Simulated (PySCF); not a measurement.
# C₃H₆N₂Si: core binding energies at several levels of theory, part 4 of 4

PySCF 2.14.0. Atoms count from 0. Earlier steps stand in the parts before.

### 8 X-ray photoelectron lines: SCAN, X2C

What the job is given:

```
{"job": {"kind": "xps", "basis": "def2-TZVP"}, "charge": 0, "multiplicity": 1}
N     -3.143492     1.747698     0.111023
C     -2.362419     0.919203     0.315959
C     -1.369392    -0.123276     0.531377
C     -0.707666    -0.576700    -0.763592
N      0.508196    -0.845293    -0.932698
Si     1.926531    -0.792786     0.087522
H     -0.619015     0.219748     1.260175
H     -1.879211    -0.995860     0.978519
H     -1.414433    -0.693500    -1.609019
H      2.932502     0.057015    -0.607139
H      1.709288    -0.249572     1.471805
H      2.425312    -2.192393     0.199311
```

Method: delta-SCF UKS SCAN, def2-TZVP on the ionised atom, pcseg-1 elsewhere, spin-free X2C.

What it wrote:

```text
ground state, core basis on atom 0 (N), 135 functions
  cycle   1  E = -517.31832500  |g| = 5.70e-01
  cycle   2  E = -516.91854441  |g| = 1.41e+00
  cycle   3  E = -517.38350619  |g| = 2.17e-01
  cycle   4  E = -517.39360908  |g| = 8.62e-02
  cycle   5  E = -517.39492758  |g| = 4.37e-02
  cycle   6  E = -517.39537581  |g| = 7.83e-03
  cycle   7  E = -517.39538992  |g| = 3.33e-03
  cycle   8  E = -517.39539293  |g| = 7.03e-04
  cycle   9  E = -517.39539228  |g| = 2.09e-04
  E(ground) = -517.43797724 Eh
hole in N 1s of atom 0
  cycle   1  E = -501.79863228  |g| = 1.78e+00
  cycle   2  E = -496.96612114  |g| = 2.61e+00
  cycle   3  E = -497.18225206  |g| = 2.38e+00
  cycle   4  E = -502.20285655  |g| = 6.87e-01
  cycle   5  E = -502.03329249  |g| = 1.03e+00
  cycle   6  E = -502.47127458  |g| = 1.19e-01
  cycle   7  E = -502.48044335  |g| = 4.36e-02
  cycle   8  E = -502.48139771  |g| = 2.06e-02
  cycle   9  E = -502.48167329  |g| = 9.93e-03
  cycle  10  E = -502.48174784  |g| = 6.91e-03
  cycle  11  E = -502.48181561  |g| = 2.66e-03
  cycle  12  E = -502.48182824  |g| = 1.22e-03
  cycle  13  E = -502.48182862  |g| = 6.42e-04
  cycle  14  E = -502.48183164  |g| = 2.78e-04
  E(ion) = -502.52426767 Eh   <S^2> = 0.8076   hole on atom = 1.000   binding energy = 405.823 eV
ground state, core basis on atom 1 (C), 135 functions
  cycle   1  E = -517.38633230  |g| = 2.44e-02
  cycle   2  E = -517.38556507  |g| = 6.29e-02
  cycle   3  E = -517.38644495  |g| = 8.78e-03
  cycle   4  E = -517.38646156  |g| = 3.14e-03
  cycle   5  E = -517.38646408  |g| = 1.89e-03
  cycle   6  E = -517.38646248  |g| = 2.71e-04
  E(ground) = -517.43259721 Eh
hole in C 1s of atom 1
  cycle   1  E = -506.09276802  |g| = 1.46e+00
  cycle   2  E = -500.32162417  |g| = 2.68e+00
  cycle   3  E = -502.14165373  |g| = 1.95e+00
  cycle   4  E = -506.13206099  |g| = 1.00e+00
  cycle   5  E = -505.94240981  |g| = 1.03e+00
  cycle   6  E = -506.60943129  |g| = 1.44e-01
  cycle   7  E = -506.61641696  |g| = 1.19e-01
  cycle   8  E = -506.62421952  |g| = 2.02e-02
  cycle   9  E = -506.62446169  |g| = 1.52e-02
  cycle  10  E = -506.62459235  |g| = 7.16e-03
  cycle  11  E = -506.62465853  |g| = 3.94e-03
  cycle  12  E = -506.62469867  |g| = 2.51e-03
  cycle  13  E = -506.62470435  |g| = 1.38e-03
  cycle  14  E = -506.62470704  |g| = 4.41e-04
  E(ion) = -506.66818143 Eh   <S^2> = 0.8054   hole on atom = 1.000   binding energy = 292.915 eV
ground state, core basis on atom 2 (C), 135 functions
  cycle   1  E = -517.38309342  |g| = 3.22e-02
  cycle   2  E = -517.38171196  |g| = 8.38e-02
  cycle   3  E = -517.38328719  |g| = 1.17e-02
  cycle   4  E = -517.38331801  |g| = 2.53e-03
  cycle   5  E = -517.38331939  |g| = 1.16e-03
  cycle   6  E = -517.38331940  |g| = 5.26e-04
  cycle   7  E = -517.38331974  |g| = 6.28e-05
  E(ground) = -517.42733266 Eh
hole in C 1s of atom 2
  cycle   1  E = -506.06644798  |g| = 1.47e+00
  cycle   2  E = -504.23287752  |g| = 2.38e+00
  cycle   3  E = -506.07924786  |g| = 1.06e+00
  cycle   4  E = -506.46510454  |g| = 5.74e-01
  cycle   5  E = -506.60179322  |g| = 1.68e-01
  cycle   6  E = -506.60988620  |g| = 1.07e-01
  cycle   7  E = -506.61505197  |g| = 1.56e-02
  cycle   8  E = -506.61517970  |g| = 6.21e-03
  cycle   9  E = -506.61520886  |g| = 2.91e-03
  cycle  10  E = -506.61521697  |g| = 1.52e-03
  cycle  11  E = -506.61522223  |g| = 7.83e-04
  cycle  12  E = -506.61522416  |g| = 4.22e-04
  E(ion) = -506.65742325 Eh   <S^2> = 0.7680   hole on atom = 1.000   binding energy = 293.064 eV
ground state, core basis on atom 3 (C), 135 functions
  cycle   1  E = -517.38634766  |g| = 2.08e-02
  cycle   2  E = -517.38630273  |g| = 2.41e-02
  cycle   3  E = -517.38642368  |g| = 8.52e-03
  cycle   4  E = -517.38643867  |g| = 3.95e-03
  cycle   5  E = -517.38644217  |g| = 4.33e-04
  E(ground) = -517.43006487 Eh
hole in C 1s of atom 3
  cycle   1  E = -506.04941034  |g| = 1.47e+00
  cycle   2  E = -503.93631325  |g| = 2.20e+00
  cycle   3  E = -506.29025222  |g| = 7.45e-01
  cycle   4  E = -506.41993634  |g| = 6.29e-01
  cycle   5  E = -506.57293843  |g| = 2.76e-01
  cycle   6  E = -506.60417575  |g| = 1.31e-01
  cycle   7  E = -506.61158161  |g| = 2.96e-02
  cycle   8  E = -506.61214216  |g| = 9.86e-03
  cycle   9  E = -506.61229097  |g| = 6.31e-03
  cycle  10  E = -506.61241463  |g| = 4.74e-03
  cycle  11  E = -506.61249708  |g| = 2.79e-03
  cycle  12  E = -506.61252460  |g| = 1.18e-03
  cycle  13  E = -506.61252602  |g| = 4.22e-04
  E(ion) = -506.65386838 Eh   <S^2> = 0.8411   hole on atom = 1.000   binding energy = 293.235 eV
ground state, core basis on atom 4 (N), 135 functions
  cycle   1  E = -517.39688834  |g| = 2.76e-02
  cycle   2  E = -517.39647456  |g| = 5.07e-02
  cycle   3  E = -517.39701641  |g| = 1.32e-02
  cycle   4  E = -517.39705508  |g| = 5.19e-03
  cycle   5  E = -517.39705811  |g| = 2.82e-03
  cycle   6  E = -517.39705954  |g| = 5.19e-04
  cycle   7  E = -517.39705882  |g| = 1.23e-04
  E(ground) = -517.43904375 Eh
hole in N 1s of atom 4
  cycle   1  E = -501.80073235  |g| = 1.81e+00
  cycle   2  E = -499.46789318  |g| = 2.32e+00
  cycle   3  E = -501.59684162  |g| = 1.25e+00
  cycle   4  E = -502.39246071  |g| = 4.99e-01
  cycle   5  E = -502.34606226  |g| = 5.73e-01
  cycle   6  E = -502.49934955  |g| = 8.95e-02
  cycle   7  E = -502.50253439  |g| = 2.93e-02
  cycle   8  E = -502.50294108  |g| = 7.90e-03
  cycle   9  E = -502.50297891  |g| = 3.08e-03
  cycle  10  E = -502.50298512  |g| = 1.48e-03
  cycle  11  E = -502.50298793  |g| = 5.80e-04
  cycle  12  E = -502.50298698  |g| = 2.17e-04
  E(ion) = -502.54327224 Eh   <S^2> = 0.7765   hole on atom = 1.000   binding energy = 405.335 eV
ground state, core basis on atom 5 (Si), 137 functions
  cycle   1  E = -517.41132820  |g| = 4.49e-02
  cycle   2  E = -517.41130724  |g| = 3.47e-02
  cycle   3  E = -517.41144592  |g| = 1.54e-02
  cycle   4  E = -517.41150500  |g| = 3.88e-03
  cycle   5  E = -517.41150762  |g| = 1.19e-03
  cycle   6  E = -517.41150722  |g| = 8.14e-04
  cycle   7  E = -517.41150761  |g| = 2.48e-04
  E(ground) = -517.41306322 Eh
hole in Si 1s of atom 5
  cycle   1  E = -448.44225004  |g| = 2.95e+00
  cycle   2  E = -446.89616815  |g| = 2.16e+00
  cycle   3  E = -440.23776255  |g| = 2.86e+00
  cycle   4  E = -449.23076280  |g| = 4.90e-01
  cycle   5  E = -449.22917147  |g| = 5.44e-01
  cycle   6  E = -449.35405818  |g| = 2.09e-01
  cycle   7  E = -449.37221076  |g| = 7.96e-02
  cycle   8  E = -449.37521301  |g| = 2.76e-02
  cycle   9  E = -449.37555061  |g| = 1.14e-02
  cycle  10  E = -449.37561652  |g| = 2.62e-03
  cycle  11  E = -449.37562035  |g| = 6.44e-04
  cycle  12  E = -449.37562129  |g| = 2.29e-04
  E(ion) = -449.38512016 Eh   <S^2> = 0.7522   hole on atom = 1.000   binding energy = 1851.135 eV
hole in Si 2p of atom 5
  cycle   1  E = -513.11720899  |g| = 1.18e+00
  cycle   2  E = -512.72076114  |g| = 1.17e+00
  cycle   3  E = -513.30399416  |g| = 4.48e-01
  cycle   4  E = -513.41015599  |g| = 2.21e-01
  cycle   5  E = -513.42478130  |g| = 1.28e-01
  cycle   6  E = -513.43115532  |g| = 5.88e-02
  cycle   7  E = -513.43266064  |g| = 2.25e-02
  cycle   8  E = -513.43288962  |g| = 5.70e-03
  cycle   9  E = -513.43290614  |g| = 1.44e-03
  cycle  10  E = -513.43290684  |g| = 3.42e-04
  E(ion) = -513.44685739 Eh   <S^2> = 0.7516   hole on atom = 1.003   binding energy = 107.926 eV
  2p3/2 = 107.698 eV   2p1/2 = 108.309 eV
```


The holes in one table. −ε is the ground-state orbital energy:

```csv
hole,stands for,environment,ΔSCF (eV; 2p as the shell's mean),−ε (eV),⟨S²⟩
N1s on N0,N0,nitrile nitrogen,405.82,386.2,0.808
C1s on C1,C1,nitrile carbon,292.91,274.9,0.805
C1s on C2,C2,sp3 CH2 α to a nitrile,293.06,275.6,0.768
C1s on C3,C3,C=N carbon,293.24,276.1,0.841
N1s on N4,N4,imine nitrogen,405.33,386.2,0.777
Si1s on Si5,Si5,"silicon bonded to N, 3 H",1851.13,1795.0,0.752
Si2p on Si5,Si5,"silicon bonded to N, 3 H",107.90,96.9,0.752
```

With the spin-orbit splitting: Si5 2p3/2 107.70, 2p1/2 108.31 eV. The table gives each 2p level as the mean over the whole 2p shell (two parts 2p3/2, one part 2p1/2), which differs a little from the single hole in the log.

### 9 Core-electron binding energies: SCAN, non-relativistic

Settings changed since step 8:

```diff
@@ -1,2 +1,2 @@
-{"job": {"kind": "xps", "basis": "def2-TZVP"}, "charge": 0, "multiplicity": 1}
+{"job": {"kind": "xps", "x2c": false}, "charge": 0, "multiplicity": 1}
 N     -3.143492     1.747698     0.111023
```

Method: delta-SCF UKS SCAN, pcX-2 on the ionised atom, pcseg-1 elsewhere, non-relativistic.

What it wrote:

```text
ground state, core basis on atom 0 (N), 149 functions
  cycle   1  E = -516.66908469  |g| = 5.69e-01
  cycle   2  E = -516.27451760  |g| = 1.41e+00
  cycle   3  E = -516.73355313  |g| = 2.18e-01
  cycle   4  E = -516.74341717  |g| = 8.98e-02
  cycle   5  E = -516.74484107  |g| = 4.56e-02
  cycle   6  E = -516.74531584  |g| = 8.74e-03
  cycle   7  E = -516.74533074  |g| = 4.37e-03
  cycle   8  E = -516.74533686  |g| = 7.51e-04
  cycle   9  E = -516.74533567  |g| = 2.20e-04
  E(ground) = -516.78758726 Eh
hole in N 1s of atom 0
  cycle   1  E = -501.15458739  |g| = 1.84e+00
  cycle   2  E = -496.27240201  |g| = 2.82e+00
  cycle   3  E = -500.03340166  |g| = 1.56e+00
  cycle   4  E = -501.78420531  |g| = 3.45e-01
  cycle   5  E = -501.80004665  |g| = 2.83e-01
  cycle   6  E = -501.85577258  |g| = 9.99e-02
  cycle   7  E = -501.85903307  |g| = 5.33e-02
  cycle   8  E = -501.86021893  |g| = 1.41e-02
  cycle   9  E = -501.86033076  |g| = 8.89e-03
  cycle  10  E = -501.86038249  |g| = 4.19e-03
  cycle  11  E = -501.86040612  |g| = 2.06e-03
  cycle  12  E = -501.86041703  |g| = 1.06e-03
  cycle  13  E = -501.86041900  |g| = 6.35e-04
  cycle  14  E = -501.86042111  |g| = 4.88e-04
  E(ion) = -501.90255082 Eh   <S^2> = 0.8102   hole on atom = 1.000   binding energy = 405.042 eV
ground state, core basis on atom 1 (C), 149 functions
  cycle   1  E = -516.73654739  |g| = 4.10e-02
  cycle   2  E = -516.73626733  |g| = 3.98e-02
  cycle   3  E = -516.73623585  |g| = 4.11e-02
  cycle   4  E = -516.73660513  |g| = 7.48e-03
  cycle   5  E = -516.73661680  |g| = 2.29e-03
  cycle   6  E = -516.73661714  |g| = 3.49e-04
  E(ground) = -516.78247002 Eh
hole in C 1s of atom 1
  cycle   1  E = -505.44465663  |g| = 1.50e+00
  cycle   2  E = -499.60203109  |g| = 2.85e+00
  cycle   3  E = -501.58010910  |g| = 1.94e+00
  cycle   4  E = -505.47008689  |g| = 1.04e+00
  cycle   5  E = -504.99238561  |g| = 1.18e+00
  cycle   6  E = -505.97893623  |g| = 1.45e-01
  cycle   7  E = -505.98698102  |g| = 1.05e-01
  cycle   8  E = -505.99292821  |g| = 2.51e-02
  cycle   9  E = -505.99334427  |g| = 1.55e-02
  cycle  10  E = -505.99347750  |g| = 7.45e-03
  cycle  11  E = -505.99354388  |g| = 4.52e-03
  cycle  12  E = -505.99359686  |g| = 2.42e-03
  cycle  13  E = -505.99360454  |g| = 1.35e-03
  cycle  14  E = -505.99360687  |g| = 5.26e-04
  cycle  15  E = -505.99360628  |g| = 3.03e-04
  E(ion) = -506.03716251 Eh   <S^2> = 0.8148   hole on atom = 1.000   binding energy = 292.395 eV
ground state, core basis on atom 2 (C), 149 functions
  cycle   1  E = -516.73250040  |g| = 4.53e-02
  cycle   2  E = -516.73169651  |g| = 6.47e-02
  cycle   3  E = -516.73234448  |g| = 3.65e-02
  cycle   4  E = -516.73263347  |g| = 8.61e-03
  cycle   5  E = -516.73265138  |g| = 9.28e-04
  cycle   6  E = -516.73265119  |g| = 5.78e-04
  cycle   7  E = -516.73265107  |g| = 6.58e-05
  E(ground) = -516.77642565 Eh
hole in C 1s of atom 2
  cycle   1  E = -505.41741383  |g| = 1.51e+00
  cycle   2  E = -503.52063333  |g| = 2.52e+00
  cycle   3  E = -505.48394568  |g| = 1.02e+00
  cycle   4  E = -505.80446236  |g| = 6.22e-01
  cycle   5  E = -505.96932626  |g| = 1.62e-01
  cycle   6  E = -505.97559230  |g| = 1.13e-01
  cycle   7  E = -505.98134741  |g| = 1.54e-02
  cycle   8  E = -505.98147075  |g| = 6.93e-03
  cycle   9  E = -505.98150412  |g| = 2.89e-03
  cycle  10  E = -505.98151379  |g| = 1.70e-03
  cycle  11  E = -505.98152020  |g| = 8.28e-04
  cycle  12  E = -505.98152230  |g| = 4.52e-04
  E(ion) = -506.02383717 Eh   <S^2> = 0.7695   hole on atom = 1.000   binding energy = 292.593 eV
ground state, core basis on atom 3 (C), 149 functions
  cycle   1  E = -516.73551709  |g| = 4.06e-02
  cycle   2  E = -516.73546189  |g| = 2.30e-02
  cycle   3  E = -516.73542640  |g| = 2.62e-02
  cycle   4  E = -516.73557046  |g| = 7.65e-03
  cycle   5  E = -516.73558422  |g| = 1.65e-03
  cycle   6  E = -516.73558407  |g| = 6.28e-04
  cycle   7  E = -516.73558424  |g| = 5.42e-05
  E(ground) = -516.77892889 Eh
hole in C 1s of atom 3
  cycle   1  E = -505.40012911  |g| = 1.51e+00
  cycle   2  E = -503.22611009  |g| = 2.37e+00
  cycle   3  E = -505.70857942  |g| = 6.87e-01
  cycle   4  E = -505.65165068  |g| = 7.92e-01
  cycle   5  E = -505.94321653  |g| = 2.52e-01
  cycle   6  E = -505.97113980  |g| = 1.29e-01
  cycle   7  E = -505.97666140  |g| = 7.36e-02
  cycle   8  E = -505.97947963  |g| = 1.20e-02
  cycle   9  E = -505.97964979  |g| = 7.86e-03
  cycle  10  E = -505.97978107  |g| = 5.20e-03
  cycle  11  E = -505.97988326  |g| = 3.03e-03
  cycle  12  E = -505.97990627  |g| = 1.41e-03
  cycle  13  E = -505.97990798  |g| = 4.73e-04
  E(ion) = -506.02130050 Eh   <S^2> = 0.8479   hole on atom = 1.000   binding energy = 292.730 eV
ground state, core basis on atom 4 (N), 149 functions
  cycle   1  E = -516.74717799  |g| = 5.03e-02
  cycle   2  E = -516.74686886  |g| = 4.51e-02
  cycle   3  E = -516.74693785  |g| = 4.06e-02
  cycle   4  E = -516.74728873  |g| = 1.03e-02
  cycle   5  E = -516.74731054  |g| = 4.44e-03
  cycle   6  E = -516.74731441  |g| = 5.84e-04
  cycle   7  E = -516.74731359  |g| = 1.30e-04
  E(ground) = -516.78903313 Eh
hole in N 1s of atom 4
  cycle   1  E = -501.15850431  |g| = 1.86e+00
  cycle   2  E = -498.78386344  |g| = 2.51e+00
  cycle   3  E = -501.18105464  |g| = 1.10e+00
  cycle   4  E = -501.72247271  |g| = 6.00e-01
  cycle   5  E = -501.75903852  |g| = 5.07e-01
  cycle   6  E = -501.87728862  |g| = 1.09e-01
  cycle   7  E = -501.88206941  |g| = 2.69e-02
  cycle   8  E = -501.88242694  |g| = 6.66e-03
  cycle   9  E = -501.88245608  |g| = 2.62e-03
  cycle  10  E = -501.88246128  |g| = 1.33e-03
  cycle  11  E = -501.88246390  |g| = 5.51e-04
  cycle  12  E = -501.88246335  |g| = 1.80e-04
  E(ion) = -501.92256871 Eh   <S^2> = 0.7790   hole on atom = 1.000   binding energy = 404.537 eV
ground state, core basis on atom 5 (Si), 160 functions
  cycle   1  E = -516.77187709  |g| = 2.74e-02
  cycle   2  E = -516.77184899  |g| = 2.19e-02
  cycle   3  E = -516.77190111  |g| = 1.57e-02
  cycle   4  E = -516.77195432  |g| = 6.72e-03
  cycle   5  E = -516.77196116  |g| = 2.21e-03
  cycle   6  E = -516.77196436  |g| = 7.76e-04
  cycle   7  E = -516.77196404  |g| = 1.47e-04
  E(ground) = -516.77423935 Eh
hole in Si 1s of atom 5
  cycle   1  E = -447.99051163  |g| = 4.32e+00
  cycle   2  E = -447.05149127  |g| = 2.44e+00
  cycle   3  E = -440.43943867  |g| = 2.74e+00
  cycle   4  E = -448.78896416  |g| = 6.70e-01
  cycle   5  E = -448.84016703  |g| = 5.98e-01
  cycle   6  E = -449.02391767  |g| = 1.66e-01
  cycle   7  E = -449.03674726  |g| = 6.17e-02
  cycle   8  E = -449.03799743  |g| = 3.87e-02
  cycle   9  E = -449.03855124  |g| = 1.80e-02
  cycle  10  E = -449.03869876  |g| = 4.44e-03
  cycle  11  E = -449.03870782  |g| = 7.68e-04
  cycle  12  E = -449.03870873  |g| = 2.69e-04
  E(ion) = -449.04775890 Eh   <S^2> = 0.7524   hole on atom = 1.000   binding energy = 1842.931 eV
hole in Si 2p of atom 5
  cycle   1  E = -512.48157114  |g| = 1.23e+00
  cycle   2  E = -512.14039833  |g| = 1.22e+00
  cycle   3  E = -512.69593278  |g| = 4.13e-01
  cycle   4  E = -512.78267671  |g| = 2.07e-01
  cycle   5  E = -512.79525602  |g| = 1.23e-01
  cycle   6  E = -512.80124611  |g| = 5.36e-02
  cycle   7  E = -512.80246005  |g| = 2.29e-02
  cycle   8  E = -512.80268536  |g| = 6.91e-03
  cycle   9  E = -512.80270856  |g| = 1.42e-03
  cycle  10  E = -512.80271017  |g| = 3.23e-04
  E(ion) = -512.81600303 Eh   <S^2> = 0.7519   hole on atom = 1.003   binding energy = 107.709 eV
  2p3/2 = 107.481 eV   2p1/2 = 108.098 eV
```


Binding energies by hole, beside the orbital energy of the ground state; the difference holds orbital relaxation and, for a density functional, its self-interaction error:

```csv
hole,stands for,environment,ΔSCF (eV; 2p as the shell's mean),−ε (eV),⟨S²⟩
N1s on N0,N0,nitrile nitrogen,405.04,386.1,0.810
C1s on C1,C1,nitrile carbon,292.39,274.9,0.815
C1s on C2,C2,sp3 CH2 α to a nitrile,292.59,275.6,0.769
C1s on C3,C3,C=N carbon,292.73,276.1,0.848
N1s on N4,N4,imine nitrogen,404.54,386.1,0.779
Si1s on Si5,Si5,"silicon bonded to N, 3 H",1842.93,1789.8,0.752
Si2p on Si5,Si5,"silicon bonded to N, 3 H",107.69,96.8,0.752
```

With the spin-orbit splitting: Si5 2p3/2 107.48, 2p1/2 108.10 eV. The table gives each 2p level as the mean over the whole 2p shell (two parts 2p3/2, one part 2p1/2), which differs a little from the single hole in the log.

### 10 What came out

The summary covers parts 1 to 4.

```
                                                  quantity                               value
                          C1s binding energies, SCAN/pcX-2  C3 292.83, C2 292.69, C1 292.49 eV
                          N1s binding energies, SCAN/pcX-2             N0 405.25, N4 404.75 eV
                         Si1s binding energies, SCAN/pcX-2                      Si5 1847.28 eV
                         Si2p binding energies, SCAN/pcX-2                       Si5 107.64 eV
                         C1s binding energies, B3LYP/pcX-2  C3 292.95, C2 292.76, C1 292.75 eV
                         N1s binding energies, B3LYP/pcX-2             N0 405.40, N4 404.65 eV
                        Si1s binding energies, B3LYP/pcX-2                      Si5 1845.96 eV
                        Si2p binding energies, B3LYP/pcX-2                       Si5 107.64 eV
                          C1s binding energies, PBE0/pcX-2  C3 292.43, C2 292.25, C1 292.21 eV
                          N1s binding energies, PBE0/pcX-2             N0 404.89, N4 404.22 eV
                         Si1s binding energies, PBE0/pcX-2                      Si5 1845.09 eV
                         Si2p binding energies, PBE0/pcX-2                       Si5 107.29 eV
                           C1s binding energies, PBE/pcX-2  C3 291.88, C2 291.73, C1 291.52 eV
                           N1s binding energies, PBE/pcX-2             N0 404.31, N4 403.88 eV
                          Si1s binding energies, PBE/pcX-2                      Si5 1843.92 eV
                          Si2p binding energies, PBE/pcX-2                       Si5 106.95 eV
N1s binding energies, HF/pcX-2 (standing for 1 of 2 atoms)                        N4 404.14 eV
                           Si1s binding energies, HF/pcX-2                      Si5 1848.26 eV
                           Si2p binding energies, HF/pcX-2                       Si5 107.14 eV
                          C1s binding energies, SCAN/pcX-1  C3 292.84, C2 292.70, C1 292.54 eV
                          N1s binding energies, SCAN/pcX-1             N0 405.31, N4 404.79 eV
                         Si1s binding energies, SCAN/pcX-1                      Si5 1847.38 eV
                         Si2p binding energies, SCAN/pcX-1                       Si5 107.85 eV
                      C1s binding energies, SCAN/def2-TZVP  C3 293.24, C2 293.06, C1 292.91 eV
                      N1s binding energies, SCAN/def2-TZVP             N0 405.82, N4 405.33 eV
                     Si1s binding energies, SCAN/def2-TZVP                      Si5 1851.13 eV
                     Si2p binding energies, SCAN/def2-TZVP                       Si5 107.90 eV
        C1s binding energies, SCAN/pcX-2, non-relativistic  C3 292.73, C2 292.59, C1 292.39 eV
        N1s binding energies, SCAN/pcX-2, non-relativistic             N0 405.04, N4 404.54 eV
       Si1s binding energies, SCAN/pcX-2, non-relativistic                      Si5 1842.93 eV
       Si2p binding energies, SCAN/pcX-2, non-relativistic                       Si5 107.69 eV
```

Single values in the summary come from the first sound run of each kind (SCAN/pcX-2), which need not be the best level. At SCAN/pcX-2: The C1s levels kept as sound span 0.34 eV, from C1 (nitrile carbon) up to C3 (C=N carbon). At B3LYP/pcX-2: N0 (nitrile nitrogen) binds its N1s electron 0.74 eV more tightly than N4 (imine nitrogen). At PBE/pcX-2: The C1s levels kept as sound span 0.37 eV, from C1 (nitrile carbon) up to C3 (C=N carbon). At PBE/pcX-2: The N1s levels kept as sound span 0.42 eV, from N4 (imine nitrogen) up to N0 (nitrile nitrogen). At SCAN/pcX-1: The C1s levels kept as sound span 0.31 eV, from C1 (nitrile carbon) up to C3 (C=N carbon). At SCAN/pcX-1: N0 (nitrile nitrogen) binds its N1s electron 0.52 eV more tightly than N4 (imine nitrogen). At SCAN/def2-TZVP: The C1s levels kept as sound span 0.32 eV, from C1 (nitrile carbon) up to C3 (C=N carbon). At SCAN/def2-TZVP: N0 (nitrile nitrogen) binds its N1s electron 0.49 eV more tightly than N4 (imine nitrogen). At SCAN/pcX-2, non-relativistic: C3 (C=N carbon) binds its C1s electron 0.34 eV more tightly than C1 (nitrile carbon).

Timing: 8 timed runs behind this (inputs of 12 atoms) needed 32 to 61 s of wall time each (median 48 s), on one thread of Arm Neoverse V1. The hosts were shared, so the times are rough.
